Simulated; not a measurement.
Debugging the interaction energy of a dimer with the counterpoise correction of H₄SSi, SMILES [SiH3]S (the DFT code, driven from Python).

`h4ssi.py`
```python
import dft

FIRST = [
    ("Si", (-0.14, -0.3243, -0.419)),
    ("S", (0.8772, 0.0171, 1.3981)),
    ("H", (-1.6631, -0.0362, -0.1929)),
    ("H", (0.1019, -1.6563, -0.9121)),
    ("H", (0.3107, 0.6886, -1.4499)),
    ("H", (0.5135, 1.3113, 1.5759)),
]
SECOND = [
    ("Si", (3.0376, 0.4587, -1.4172)),
    ("S", (4.4724, -1.0882, -1.4583)),
    ("H", (3.5964, 1.6711, -2.2368)),
    ("H", (2.6945, 0.8186, -0.065)),
    ("H", (1.7931, 0.0151, -2.1562)),
    ("H", (4.5498, -1.236, -2.8041)),
]

def energy(atoms, ghosts=()):
    molecule = dft.Crystal.molecule()
    for symbol, xyz in atoms:
        molecule = molecule.atom(symbol, xyz)
    calc = (
        molecule.calculation()
        .basis(gaussian="cc-pVDZ")
        .correlation("mp2")
    )
    deck = calc.input()
    if ghosts:
        deck = deck.set(dft.key.basis.gaussian.ghost_atoms, [{"symbol": s, "position_ang": list(xyz)} for s, xyz in ghosts])
    return dft.Session.from_dict(deck).execute().report["free_energy_ev"]

both = energy(FIRST + SECOND)
alone = energy(FIRST) + energy(SECOND)
ghosted = energy(FIRST, SECOND) + energy(SECOND, FIRST)
print(f"dimer {both:.6f} eV")
print(f"interaction, uncorrected   {96.485332 * (both - alone):8.3f} kJ/mol")
print(f"interaction, counterpoise  {96.485332 * (both - ghosted):8.3f} kJ/mol")
print(f"basis-set superposition    {96.485332 * (alone - ghosted):8.3f} kJ/mol")
```

```console
$ python h4ssi.py
Traceback (most recent call last):
  File "h4ssi.py", line 34, in <module>
    both = energy(FIRST + SECOND)
  File "h4ssi.py", line 32, in energy
    return dft.Session.from_dict(deck).execute().report["free_energy_ev"]
           ^^^^^^^^^^^^^^^^^^^^^^^^^^^^^^^^^^^^^^
AttributeError: 'dft.Session' object has no attribute 'execute'
$ echo $?
1
```

What is wrong, and how is it mended?

The fault: a session has to be planned before it's executed. The change:

```diff
--- before
+++ after
@@ -31,3 +31,3 @@
         deck = deck.set(dft.key.basis.gaussian.ghost_atoms, [{"symbol": s, "position_ang": list(xyz)} for s, xyz in ghosts])
-    return dft.Session.from_dict(deck).execute().report["free_energy_ev"]
+    return dft.Session.from_dict(deck).plan().execute().report["free_energy_ev"]
```

The mended script runs so:

```console
$ python h4ssi.py
dimer -37499.255720 eV
interaction, uncorrected     57.003 kJ/mol
interaction, counterpoise    66.467 kJ/mol
basis-set superposition       9.464 kJ/mol
```

Reading the output:
- Total energies depend on the basis set; only differences at equal settings carry meaning.
- The dimer is a generated trial pose of unrelaxed monomers, not a minimum, so the figure is no binding energy, and the basis set is small.
- Wall time of the script: 5.1 s on 1 thread of Intel(R) Xeon(R) Processor @ 2.30GHz (shared host), peak memory 0.32 GiB.
